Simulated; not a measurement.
# HfBBr4: what a guessed cell relaxes into

The task: take a trial cell of HfBBr4 to zero force and stress.

Method: DFT PBE, scalar-relativistic, plane waves, PAW.

2 further runs of the same task are left out: 1 that didn't finish, 1 set aside as unsound or not needed.

### Step 1. The structure to begin with

Symmetry: P4/mmm, No. 123, tetragonal system. The conventional cell has a = 4.568 Å, b = 4.568 Å, c = 6.460 Å, α = 90.00°, β = 90.00°, γ = 90.00°. Hf (site symmetry 4/mmm) is surrounded by 8 Br at 2.80 Å. B (site symmetry 4/mmm) is surrounded by 8 Br at 2.80 Å. Around Br (site symmetry 2mm) lie 2 Hf at 2.80 Å and 2 B at 2.80 Å.

Coordinates:

```cif
data_structure
_symmetry_space_group_name_H-M 'P4/mmm'
_symmetry_Int_Tables_number 123
_cell_length_a 4.5680
_cell_length_b 4.5680
_cell_length_c 6.4601
_cell_angle_alpha 90.000
_cell_angle_beta 90.000
_cell_angle_gamma 90.000
_cell_volume 134.80
loop_
_atom_site_label
_atom_site_type_symbol
_atom_site_symmetry_multiplicity
_atom_site_Wyckoff_symbol
_atom_site_fract_x
_atom_site_fract_y
_atom_site_fract_z
_atom_site_occupancy
Hf1 Hf 1 a 0.00000 0.00000 0.00000 1
B1 B 1 d 0.50000 0.50000 0.50000 1
Br1 Br 4 i 0.50000 0.00000 0.25000 1
```

A structure generator made this guess: ordered mixture on the cation sites of fluorite (P4/mmm, No. 123). Its size is a rough estimate.

### Step 2. A first look at the guess

Input file input.yaml:

```yaml
crystal:
  lattice:
    - [4.56800711, 0.0, 0.0]
    - [0.0, 4.56800711, 0.0]
    - [0.0, 0.0, 6.46013761]
  atoms:
    - { symbol: Hf, position: [0.0, 0.0, 0.0] }
    - { symbol: B, position: [0.5, 0.5, 0.5] }
    - { symbol: Br, position: [0.5, 0.0, 0.25] }
    - { symbol: Br, position: [0.0, 0.5, 0.75] }
    - { symbol: Br, position: [0.5, 0.0, 0.75] }
    - { symbol: Br, position: [0.0, 0.5, 0.25] }
basis:
  ecutwfc: 420
kpoints:
  mp_grid: { grid: [4, 4, 4] }
hamiltonian:
  xc: pbe
scf:
  occupations: { method: gaussian, width: 0.1 }
  lower_state_search: "off"
output:
  forces: true
  stress: true
  eigenvalues: true
```

Started as:

```
> dft run input.yaml --threads 1 --pin off --max-ram 2048MiB --backend cpu --events-out ev --progress --plain --runs-dir out
```

Log (excerpt; [...] marks lines left out):

```text
Warning: RAYON_NUM_THREADS=1 ignored (pool sized by the plan → 1); use --threads N
[...]
Pseudopotentials: kind: paw
Pseudopotential: Hf, paw, valence charge 26, recommended cutoff 420 eV (normal), Hf.paw
Pseudopotential: B, paw, valence charge 3, recommended cutoff 420 eV (normal), B.paw
Pseudopotential: Br, paw, valence charge 7, recommended cutoff 420 eV (normal), Br.paw
Functional definition: PBE
[...]
Crystal: 6 atoms, lattice volume = 134.802 Å³
Basis set: ecut = 420 eV, 2661 PW (Γ), exchange–correlation on 64×64×90 points (8 copies of the dense FFT grid, shifted against one another)
Bands: 35, of which v1, the nominal top of the filled ones, is band 29 counted from 1 (28 counted from 0)
Symmetry: 16 space group operations
[...]
SCF converged after 9 iterations
Free energy (F): -27009.626142 eV
[...]
E sigma→0 (E₀):  -27009.613663 eV
Entropy (-TS):   -0.024958 eV (-4.160 meV/atom)
Fermi energy:    9.406118 eV
[...]
--- Forces (eV/Å), atoms counted from 1 ---
  atom   1  Hf    -0.00000000     0.00000000     0.00000000
  atom   2  B      0.00000000    -0.00000000    -0.00000000
  atom   3  Br    -0.00000000     0.00000000    -0.33304067
  atom   4  Br     0.00000000     0.00000000     0.33304067
  atom   5  Br     0.00000000     0.00000000     0.33304067
  atom   6  Br    -0.00000000     0.00000000    -0.33304067
[...]
--- Stress (GPa, compression-positive) ---
        4.977013       0.000000       0.000000
        0.000000       4.977013      -0.000000
        0.000000      -0.000000       5.690336
  P = ⅓ Tr σ = 5.2148 GPa (52.148 kbar)
--- Band table (eV; the first three rows and the last of 18) ---
[...]
```

Wall time 6.3 s (1 thread of Arm Neoverse V1, shared host); peak memory 0.39 GiB.

From the probe: pressure 5.2 GPa, largest force 0.33 eV/Å, gap on this mesh none (metal). A guess like this is first relaxed loosely on the coarse mesh.

### Step 3. Coarse relaxation

input.yaml: that of step 2 with these lines changed.

```diff
@@ -25 +25,6 @@
   eigenvalues: true
+relax:
+  adjacent_minimum: "off"
+  f_tol: 0.04
+  max_steps: 70
+  cell: { stress_tol: 0.4 }
```

Started as:

```
> dft run input.yaml --threads 1 --pin off --max-ram 2048MiB --backend cpu --events-out ev --progress --plain --runs-dir out
```

Log:

```text
Warning: RAYON_NUM_THREADS=1 ignored (pool sized by the plan → 1); use --threads N
Engine: dft, aarch64-unknown-linux-gnu
[... 5 set-up lines as earlier in the session ...]
  parameter kappa = 0.804
  parameter beta = 0.06672455060314922
  exchange = pbe_x(kappa = kappa, mu = beta*pi^2/3)
  correlation = pbe_c(beta = beta)
Crystal: 6 atoms, lattice volume = 134.802 Å³
Basis set: ecut = 420 eV, 2661 PW (Γ), exchange–correlation on 64×64×90 points (8 copies of the dense FFT grid, shifted against one another)
Bands: 35, of which v1, the nominal top of the filled ones, is band 29 counted from 1 (28 counted from 0)
[... 1 set-up line as earlier in the session ...]
Space group: P4/mmm (ITA 123), of the structure as read, at distance tolerance 5.1e-5 Å
k-points: 18 of 64
Non-local potential: Hf, projectors of the file, l = 0: 3, l = 1: 2, l = 2: 2, l = 3: 3
Non-local potential: B, projectors of the file, l = 0: 2, l = 1: 2, l = 2: 1
Non-local potential: Br, projectors of the file, l = 0: 2, l = 1: 2, l = 2: 2
PAW form: soft (Blöchl's): semilocal exchange-correlation on the pseudo side does not see the compensation charge
PAW one-centre angular grid: Hf, 590 points (default); XC on 64 Gauss nodes
PAW one-centre angular grid: B, 110 points (default); XC on 64 Gauss nodes
PAW one-centre angular grid: Br, 110 points (default); XC on 64 Gauss nodes
Initial density: superposition of atomic densities (neutral atoms: chi_scale 0, normalization atom), corrected by the library's trained network
Initial wavefunctions: pseudopotential atomic-orbital guess
Functional: x = pbe(κ = 0.804, μ = 0.2195149727645171), c = pbe(β = 0.06672455060314922)
SCF iter   1: F=—  HF=-27009.654710 eV  |F-HF|=—  |Δ(HF+E_count)|=         —  Δρ=8.17e-3  dr2=1.93e-1  ethr=1.77e-3  ⟨swp⟩=6.6  Hψ=2596  notcnv=0
preconditioner: auto → LDOS  [metal: Δε(μ)=0.008 eV  Ē_g=10.832 eV  σ=0.100 eV  W_gap=0.04  n_scr=28 (ndim 8)  ℏωp=22.4 eV  f_vac=0.045  D(μ)=5.22/eV (n_scr^D=36)  β→1.0]
SCF iter   2: F=—  HF=-27009.630393 eV  |F-HF|=—  |Δ(HF+E_count)|=   2.43e-2  Δρ=4.81e-3  dr2=4.11e-2  ethr=3.38e-4  ⟨swp⟩=2.2  Hψ=1061  notcnv=0  defer=9
SCF iter   3: F=—  HF=-27009.631084 eV  |F-HF|=—  |Δ(HF+E_count)|=   6.91e-4  Δρ=2.95e-3  dr2=2.98e-2  ethr=7.21e-5  ⟨swp⟩=2.0  Hψ=1049  notcnv=0  defer=10
SCF iter   4: F=—  HF=-27009.626004 eV  |F-HF|=—  |Δ(HF+E_count)|=   5.08e-3  Δρ=8.68e-4  dr2=9.67e-4  ethr=5.22e-5  ⟨swp⟩=2.0  Hψ=838  notcnv=0  defer=10
SCF iter   5: F=—  HF=-27009.626131 eV  |F-HF|=—  |Δ(HF+E_count)|=   1.27e-4  Δρ=3.59e-4  dr2=4.15e-4  ethr=1.70e-6  ⟨swp⟩=2.1  Hψ=1093  notcnv=0  defer=10
SCF iter   6: F=—  HF=-27009.626125 eV  |F-HF|=—  |Δ(HF+E_count)|=   5.68e-6  Δρ=9.68e-5  dr2=1.40e-5  ethr=7.28e-7  ⟨swp⟩=2.0  Hψ=1103  notcnv=0  defer=10
SCF iter   7: F=—  HF=-27009.626142 eV  |F-HF|=—  |Δ(HF+E_count)|=   1.67e-5  Δρ=4.89e-5  dr2=3.64e-6  ethr=2.45e-8  ⟨swp⟩=2.1  Hψ=1157  notcnv=0  defer=18
SCF iter   8: F=—  HF=-27009.626142 eV  |F-HF|=—  |Δ(HF+E_count)|=   4.32e-7  Δρ=1.95e-5  dr2=5.86e-7  ethr=6.39e-9  ⟨swp⟩=2.0  Hψ=1132  notcnv=0  defer=18
SCF iter   9: F=-27009.626142 eV  HF=-27009.626142 eV  |F-HF|=5.30e-9  |Δ(HF+E_count)|=   1.47e-7  Δρ=6.17e-6  dr2=6.72e-8  ethr=1.75e-10  ⟨swp⟩=10.3  Hψ=3174  notcnv=0
SCF 1 converged in 9 iterations: F = -27009.626142 eV  dr2 = 6.72e-8
relax step   1: F+E_penalty+E_count = -27009.62614234 eV  Δ(F+E_penalty+E_count) = +0.000e0 eV  max|allowed force component| = 3.330e-1 eV/Å  Δτ_max = 0.0000 Å  P = +5.215 GPa  Ω = 134.802 Å³  (9 SCF iters, dr2 threshold 1.00e-7 eV, accepted)
Crystal: 6 atoms, lattice volume = 152.776 Å³
Basis set: ecut = 420 eV, 2967 PW (Γ), exchange–correlation on 64×64×90 points (8 copies of the dense FFT grid, shifted against one another)
Initial density: handed on by an earlier stage of this run
Initial wavefunctions: those handed on with the density
SCF iter   1: F=—  HF=-27010.222610 eV  |F-HF|=—  |Δ(HF+E_count)|=         —  Δρ=1.73e-2  dr2=2.49e0  ethr=3.10e-3  ⟨swp⟩=8.1  Hψ=2915  notcnv=0
preconditioner: auto → LDOS  [metal: Δε(μ)=0.077 eV  Ē_g=10.421 eV  σ=0.100 eV  W_gap=0.38  n_scr=36 (ndim 8)  ℏωp=21.0 eV  f_vac=0.080  D(μ)=5.70/eV (n_scr^D=36)  β→1.0]
SCF iter   2: F=—  HF=-27009.907084 eV  |F-HF|=—  |Δ(HF+E_count)|=   3.16e-1  Δρ=1.06e-2  dr2=2.12e-1  ethr=3.10e-3  ⟨swp⟩=2.3  Hψ=1069  notcnv=0  defer=11
SCF iter   3: F=—  HF=-27009.908894 eV  |F-HF|=—  |Δ(HF+E_count)|=   1.81e-3  Δρ=6.51e-3  dr2=2.30e-1  ethr=3.72e-4  ⟨swp⟩=2.1  Hψ=1160  notcnv=0  defer=11
SCF iter   4: F=—  HF=-27009.875355 eV  |F-HF|=—  |Δ(HF+E_count)|=   3.35e-2  Δρ=2.58e-3  dr2=1.40e-2  ethr=3.72e-4  ⟨swp⟩=2.2  Hψ=1015  notcnv=0  defer=11
SCF iter   5: F=—  HF=-27009.876253 eV  |F-HF|=—  |Δ(HF+E_count)|=   8.97e-4  Δρ=1.12e-3  dr2=3.79e-3  ethr=2.46e-5  ⟨swp⟩=2.1  Hψ=936  notcnv=0  defer=10
SCF iter   6: F=—  HF=-27009.875374 eV  |F-HF|=—  |Δ(HF+E_count)|=   8.79e-4  Δρ=3.90e-4  dr2=2.76e-4  ethr=6.65e-6  ⟨swp⟩=2.0  Hψ=1133  notcnv=0  defer=10
SCF iter   7: F=—  HF=-27009.875470 eV  |F-HF|=—  |Δ(HF+E_count)|=   9.56e-5  Δρ=1.68e-4  dr2=8.06e-5  ethr=4.84e-7  ⟨swp⟩=2.7  Hψ=1132  notcnv=0  defer=9
SCF iter   8: F=—  HF=-27009.875483 eV  |F-HF|=—  |Δ(HF+E_count)|=   1.36e-5  Δρ=4.70e-5  dr2=7.59e-6  ethr=1.41e-7  ⟨swp⟩=2.0  Hψ=873  notcnv=0  defer=9
SCF iter   9: F=-27009.875484 eV  HF=-27009.875484 eV  |F-HF|=3.24e-8  |Δ(HF+E_count)|=   5.09e-7  Δρ=1.76e-5  dr2=4.25e-7  ethr=1.05e-9  ⟨swp⟩=7.6  Hψ=3210  notcnv=0
SCF 2 converged in 9 iterations: F = -27009.875484 eV  dr2 = 4.25e-7
relax step   2: F+E_penalty+E_count = -27009.87548371 eV  Δ(F+E_penalty+E_count) = -2.493e-1 eV  max|allowed force component| = 3.531e-1 eV/Å  Δτ_max = 0.1195 Å  P = +0.122 GPa  Ω = 152.776 Å³  energy of the carried Pulay correction = -2.451e-3 eV  (9 SCF iters, dr2 threshold 6.00e-7 eV, accepted)
Crystal: 6 atoms, lattice volume = 152.315 Å³
Basis set: ecut = 420 eV, 2959 PW (Γ), exchange–correlation on 64×64×90 points (8 copies of the dense FFT grid, shifted against one another)
iter 1 solved again at ethr=2.51e-5 eV; its pass at ethr=3.10e-3 eV (dr2=1.43e-2 eV) is discarded
SCF iter   1: F=—  HF=-27009.915788 eV  |F-HF|=—  |Δ(HF+E_count)|=         —  Δρ=2.10e-3  dr2=1.47e-2  ethr=2.51e-5  ⟨swp⟩=2.2  Hψ=3512  notcnv=0
preconditioner: auto → LDOS  [metal: Δε(μ)=0.024 eV  Ē_g=10.420 eV  σ=0.100 eV  W_gap=0.14  n_scr=36 (ndim 8)  ℏωp=21.1 eV  f_vac=0.064  D(μ)=6.64/eV (n_scr^D=50)  β→1.0]
SCF iter   2: F=—  HF=-27009.914455 eV  |F-HF|=—  |Δ(HF+E_count)|=   1.33e-3  Δρ=1.75e-3  dr2=1.13e-2  ethr=2.51e-5  ⟨swp⟩=2.0  Hψ=1045  notcnv=0
SCF iter   3: F=—  HF=-27009.912379 eV  |F-HF|=—  |Δ(HF+E_count)|=   2.08e-3  Δρ=3.40e-4  dr2=2.61e-4  ethr=1.99e-5  ⟨swp⟩=2.0  Hψ=985  notcnv=0
SCF iter   4: F=—  HF=-27009.912345 eV  |F-HF|=—  |Δ(HF+E_count)|=   3.36e-5  Δρ=1.73e-4  dr2=7.16e-5  ethr=4.59e-7  ⟨swp⟩=2.0  Hψ=1111  notcnv=0
SCF iter   5: F=—  HF=-27009.912344 eV  |F-HF|=—  |Δ(HF+E_count)|=   1.55e-6  Δρ=9.66e-5  dr2=4.33e-5  ethr=1.26e-7  ⟨swp⟩=2.3  Hψ=1045  notcnv=0
SCF iter   6: F=—  HF=-27009.912340 eV  |F-HF|=—  |Δ(HF+E_count)|=   3.85e-6  Δρ=4.77e-5  dr2=6.80e-6  ethr=7.59e-8  ⟨swp⟩=2.0  Hψ=955  notcnv=0
SCF iter   7: F=—  HF=-27009.912339 eV  |F-HF|=—  |Δ(HF+E_count)|=   6.33e-7  Δρ=2.39e-5  dr2=2.02e-6  ethr=1.19e-8  ⟨swp⟩=2.0  Hψ=778  notcnv=0
SCF iter   8: F=-27009.912339 eV  HF=-27009.912339 eV  |F-HF|=8.26e-9  |Δ(HF+E_count)|=   1.05e-7  Δρ=6.53e-6  dr2=9.85e-8  ethr=1.05e-9  ⟨swp⟩=5.8  Hψ=2735  notcnv=0
the search or the solves at the SCF's close seem to have found levels that the self-consistency loop had missed (the run counts 1). By its estimate they hold under 1e-12 electrons; where the run keeps them, the occupations were computed again with them
SCF 3 converged in 8 iterations: F = -27009.912339 eV  dr2 = 9.85e-8
relax step   3: F+E_penalty+E_count = -27009.91233949 eV  Δ(F+E_penalty+E_count) = -3.686e-2 eV  max|allowed force component| = 7.987e-2 eV/Å  Δτ_max = 0.0359 Å  P = -0.355 GPa  Ω = 152.315 Å³  energy of the carried Pulay correction = -2.392e-3 eV  (8 SCF iters, dr2 threshold 6.00e-7 eV, accepted)
Crystal: 6 atoms, lattice volume = 151.577 Å³
Basis set: ecut = 420 eV, 2943 PW (Γ), exchange–correlation on 64×64×90 points (8 copies of the dense FFT grid, shifted against one another)
iter 1 solved again at ethr=4.43e-6 eV; its pass at ethr=3.10e-3 eV (dr2=2.52e-3 eV) is discarded
SCF iter   1: F=—  HF=-27009.915303 eV  |F-HF|=—  |Δ(HF+E_count)|=         —  Δρ=6.92e-4  dr2=2.40e-3  ethr=4.43e-6  ⟨swp⟩=2.7  Hψ=2991  notcnv=0
preconditioner: auto → LDOS  [metal: Δε(μ)=0.013 eV  Ē_g=10.437 eV  σ=0.100 eV  W_gap=0.07  n_scr=36 (ndim 8)  ℏωp=21.1 eV  f_vac=0.065  D(μ)=6.67/eV (n_scr^D=50)  β→1.0]
SCF iter   2: F=—  HF=-27009.914913 eV  |F-HF|=—  |Δ(HF+E_count)|=   3.89e-4  Δρ=4.36e-4  dr2=4.30e-4  ethr=4.20e-6  ⟨swp⟩=2.0  Hψ=848  notcnv=0
SCF iter   3: F=—  HF=-27009.914911 eV  |F-HF|=—  |Δ(HF+E_count)|=   2.81e-6  Δρ=3.09e-4  dr2=3.90e-4  ethr=7.54e-7  ⟨swp⟩=2.0  Hψ=1083  notcnv=0
SCF iter   4: F=—  HF=-27009.914843 eV  |F-HF|=—  |Δ(HF+E_count)|=   6.80e-5  Δρ=1.18e-4  dr2=2.24e-5  ethr=6.85e-7  ⟨swp⟩=2.1  Hψ=1014  notcnv=0
SCF iter   5: F=—  HF=-27009.914848 eV  |F-HF|=—  |Δ(HF+E_count)|=   5.25e-6  Δρ=5.09e-5  dr2=7.75e-6  ethr=3.93e-8  ⟨swp⟩=2.3  Hψ=1133  notcnv=0
SCF iter   6: F=-27009.914846 eV  HF=-27009.914845 eV  |F-HF|=6.09e-8  |Δ(HF+E_count)|=   2.39e-6  Δρ=1.18e-5  dr2=2.01e-7  ethr=1.05e-9  ⟨swp⟩=4.8  Hψ=3242  notcnv=0
SCF 4 converged in 6 iterations: F = -27009.914846 eV  dr2 = 2.01e-7
relax step   4: F+E_penalty+E_count = -27009.91484552 eV  Δ(F+E_penalty+E_count) = -2.506e-3 eV  max|allowed force component| = 3.545e-3 eV/Å  Δτ_max = 0.0050 Å  P = -0.048 GPa  Ω = 151.577 Å³  energy of the carried Pulay correction = -2.297e-3 eV  (6 SCF iters, dr2 threshold 6.00e-7 eV, accepted)
Basis set: ecut = 420 eV, 2943 PW (Γ), exchange–correlation on 64×64×96 points (8 copies of the dense FFT grid, shifted against one another)
Initial wavefunctions: pseudopotential atomic-orbital guess (no wavefunctions were taken with the density)
iter 1 solved again at ethr=1.17e-7 eV; its pass at ethr=3.10e-3 eV (dr2=6.65e-5 eV) is discarded
SCF iter   1: F=—  HF=-27009.917208 eV  |F-HF|=—  |Δ(HF+E_count)|=         —  Δρ=8.92e-5  dr2=2.90e-6  ethr=1.17e-7  ⟨swp⟩=4.2  Hψ=4944  notcnv=0
preconditioner: auto → LDOS  [metal: Δε(μ)=0.013 eV  Ē_g=10.436 eV  σ=0.100 eV  W_gap=0.08  n_scr=36 (ndim 8)  ℏωp=21.1 eV  f_vac=0.064  D(μ)=6.61/eV (n_scr^D=50)  β→1.0]
SCF iter   2: F=—  HF=-27009.917258 eV  |F-HF|=—  |Δ(HF+E_count)|=   4.98e-5  Δρ=5.26e-5  dr2=3.18e-6  ethr=5.09e-9  ⟨swp⟩=2.0  Hψ=1161  notcnv=0
SCF iter   3: F=—  HF=-27009.917252 eV  |F-HF|=—  |Δ(HF+E_count)|=   6.07e-6  Δρ=1.02e-5  dr2=2.36e-7  ethr=5.09e-9  ⟨swp⟩=2.0  Hψ=1155  notcnv=0
SCF iter   4: F=—  HF=-27009.917252 eV  |F-HF|=—  |Δ(HF+E_count)|=   6.72e-8  Δρ=3.28e-6  dr2=2.65e-8  ethr=4.14e-10  ⟨swp⟩=2.0  Hψ=1148  notcnv=0
SCF iter   5: F=—  HF=-27009.917252 eV  |F-HF|=—  |Δ(HF+E_count)|=   3.65e-9  Δρ=1.30e-6  dr2=8.22e-9  ethr=4.64e-11  ⟨swp⟩=2.1  Hψ=935  notcnv=0
SCF iter   6: F=-27009.917252 eV  HF=-27009.917252 eV  |F-HF|=1.13e-9  |Δ(HF+E_count)|=  2.69e-10  Δρ=5.67e-7  dr2=1.22e-9  ethr=6.74e-12  ⟨swp⟩=4.3  Hψ=2247  notcnv=0
SCF 5 converged in 6 iterations: F = -27009.917252 eV  dr2 = 1.22e-9
relax step   5: F+E_penalty+E_count = -27009.91725172 eV  Δ(F+E_penalty+E_count) = -2.406e-3 eV  max|allowed force component| = 3.621e-3 eV/Å  Δτ_max = 0.0000 Å  P = -0.044 GPa  Ω = 151.577 Å³  stress off target by 8.27e-2 GPa  SCF on the basis re-selected at this cell (its energy is not comparable with the rows above)  (6 SCF iters)
basis re-selected at this cell: Δ(F+E_penalty+E_count) = -2.406e-3 eV, ΔP = +0.004 GPa vs the last step (what re-selecting the basis moved, of the pressure what is left beyond the Pulay correction that the steps carried, after the strain that the cell walked since its last selection, with what the two solves' SCF thresholds leave and, on support functions, any second-order correction that the steps lacked; it is no measure of the basis error at this ecutwfc). The dense FFT grid was sized anew with the basis: this SCF ran on 32×32×48 points, the steps before it on 32×32×45, so part of this shift can come from that change (see relax.cell in the input reference). This SCF's stress stands 8.27e-2 GPa from its target on what of the cell is left free (relax.cell.stress_tol is 4.00e-1 GPa) and its largest allowed force component is 3.62e-3 eV/Å (relax.f_tol is 4.00e-2 eV/Å): within both
SCF converged after 6 iterations
Free energy (F): -27009.917252 eV
Harris-Foulkes:  -27009.917252 eV  (|F-HF|=1.13e-9)
Internal energy: -27009.884199 eV  (E = F + TS)
E sigma→0 (E₀):  -27009.900726 eV
Entropy (-TS):   -0.033052 eV (-5.509 meV/atom)
Fermi energy:    7.842273 eV
--- Per-component energies (eV) ---
  E_band       = -327.877111
  E_kinetic    = 981.452175
  E_local      = -9354.114195  (includes V_loc(G=0)·N_el)
  E_nonlocal   = -945.689962
  E_hartree    = 4158.364244
  E_xc         = -1381.457781
  E_vxc        = -707.594222  (∫ρ·V_xc dr)
  E_paw        = -15989.650265  (= ΣΔE_a)
  E_vpaw       = 1381.337507  (= ΣTr[D̂ρ^β])
  E_aug_tail   = -0.000001  (compensation charges beyond the density's cutoff)
  E_ewald      = -4478.788413
  E_smearing   = -0.033052  (= −TS)
  E_closure    = -0.000000  (closes the sum)
  Σ components = -27009.917252   (vs F -27009.917252, Δ=0.00e0)
--- Forces (eV/Å), atoms counted from 1 ---
  atom   1  Hf     0.00000000     0.00000000     0.00000000
  atom   2  B      0.00000000    -0.00000000     0.00000000
  atom   3  Br     0.00000000     0.00000000    -0.00362126
  atom   4  Br     0.00000000     0.00000000     0.00362126
  atom   5  Br    -0.00000000    -0.00000000     0.00362126
  atom   6  Br    -0.00000000    -0.00000000    -0.00362126
  max |Σ_I F_I| component: 1.77e-30 eV/Å
--- Stress (GPa, compression-positive) ---
       -0.024524       0.000000      -0.000000
        0.000000      -0.024524      -0.000000
       -0.000000      -0.000000      -0.082667
  P = ⅓ Tr σ = -0.0439 GPa (-0.439 kbar)
--- Band table (eV; the first three rows and the last of 18) ---
  k-point 0: bands = ["-56.4311", "-25.0233", "-25.0233", "-24.9967", "-9.3152", "-8.6133", "-8.1143", "-7.5968", "-6.4071", "-6.4071", "-6.4052", "-6.3935", "-6.3935", "-6.3805", "-6.3685", "0.0955", "1.9620", "1.9620", "1.9808", "1.9808", "2.3291", "3.6026", "4.5532", "4.8483", "4.8483", "5.2019", "5.2019", "5.7222", "7.4326", "7.8332", "8.4088", "8.5388", "8.5388", "10.1758", "10.2221"]
  k-point 1: bands = ["-56.4311", "-25.0233", "-25.0233", "-24.9967", "-9.2535", "-8.6948", "-8.0700", "-7.6497", "-6.4071", "-6.4071", "-6.4052", "-6.3935", "-6.3935", "-6.3811", "-6.3715", "0.4533", "1.8061", "1.8061", "2.1657", "2.1657", "2.5958", "2.7583", "4.8059", "4.8059", "4.9664", "5.1609", "5.1609", "5.2035", "7.3563", "7.8370", "8.3277", "8.6519", "8.6519", "10.4708", "10.6357"]
  k-point 2: bands = ["-56.4311", "-25.0233", "-25.0233", "-24.9967", "-9.1671", "-8.8009", "-8.0106", "-7.7177", "-6.4071", "-6.4071", "-6.4052", "-6.3935", "-6.3935", "-6.3817", "-6.3744", "1.2061", "1.7154", "1.7437", "1.7437", "2.2587", "2.2587", "2.9815", "4.6021", "4.7478", "4.7478", "5.1386", "5.1386", "5.2009", "7.2313", "7.8409", "8.3442", "8.7510", "8.7510", "10.6751", "10.7818"]
  k-point 17: bands = ["-56.4310", "-25.0328", "-25.0328", "-24.9928", "-8.4350", "-8.4350", "-8.2916", "-8.2916", "-6.4180", "-6.4063", "-6.4040", "-6.4040", "-6.3892", "-6.3892", "-6.3865", "0.3070", "0.4075", "1.3074", "1.5430", "3.0856", "3.0856", "3.3142", "3.3142", "4.1305", "4.8546", "5.4330", "5.9022", "6.0436", "7.5654", "7.8833", "8.6160", "8.6160", "9.9037", "9.9037", "10.1778"]
--- Relaxed structure (4 steps of the walk, 4 accepted, 1 SCFs on fresh bases) ---
  F+E_penalty+E_count = -27009.91725172 eV   max|allowed force component| = 3.621e-3 eV/Å   (the final SCF, on the basis selected at the relaxed cell)
  cell:  # Å, volume = 151.5772 Å³
    - [4.7051061486430426, -2.573712777755601e-34, -7.292186203640868e-34]
    - [-2.573712777755601e-34, 4.7051061486430426, -5.147425555511202e-34]
    - [-6.066299195156217e-35, -7.2795590341874615e-34, 6.846917429872975]
  atoms:
    - { symbol: Hf, position: [-2.4220772929356476e-34, -1.4839889705946605e-33, -1.5664093998349653e-19] }
    - { symbol: B, position: [0.5, 0.5, 0.49999999999999994] }
    - { symbol: Br, position: [0.5, 1.206591949715154e-33, 0.23628977370280926] }
    - { symbol: Br, position: [-7.236861721243012e-34, 0.5, 0.7637102262971907] }
    - { symbol: Br, position: [0.5, 1.8811723163423803e-33, 0.7637102262971907] }
    - { symbol: Br, position: [2.012267524309976e-34, 0.5, 0.23628977370280926] }
```

Run time: 34 s. Hardware: 1 thread of Arm Neoverse V1, shared host; peak memory 0.42 GiB.

Step by step:

| step | E - E(step 1) (eV/cell) | largest force component (eV/Å) | pressure (GPa) | volume (Å³) |
| --- | --- | --- | --- | --- |
| 1 | 0.0000 | 0.3330 | 5.21 | 134.80 |
| 2 | -0.2493 | 0.3531 | 0.12 | 152.78 |
| 3 | -0.2862 | 0.0799 | -0.36 | 152.31 |
| 4 | -0.2887 | 0.0035 | -0.05 | 151.58 |
| 5 | -0.2911 | 0.0036 | -0.04 | 151.58 |

Step 1 is the start. Step 5 repeats the geometry before it on a plane-wave basis chosen anew for that cell, so its energy need not be comparable with the rows above.

|  | before | after | change |
| --- | --- | --- | --- |
| a (Å) | 4.568 | 4.705 | +3.0 % |
| b (Å) | 4.568 | 4.705 | +3.0 % |
| c (Å) | 6.460 | 6.847 | +6.0 % |
| volume (Å³/atom) | 22.47 | 25.26 | +12.4 % |
| shortest distance (Å) | 2.797 | 2.855 | +2.1 % |
| space group (0.01 Å) | P4/mmm | P4/mmm | same |


Forces and stress were held to the start's 16 operations: a distortion of lower symmetry was not tested.

(Continued in part 2 of 2.)
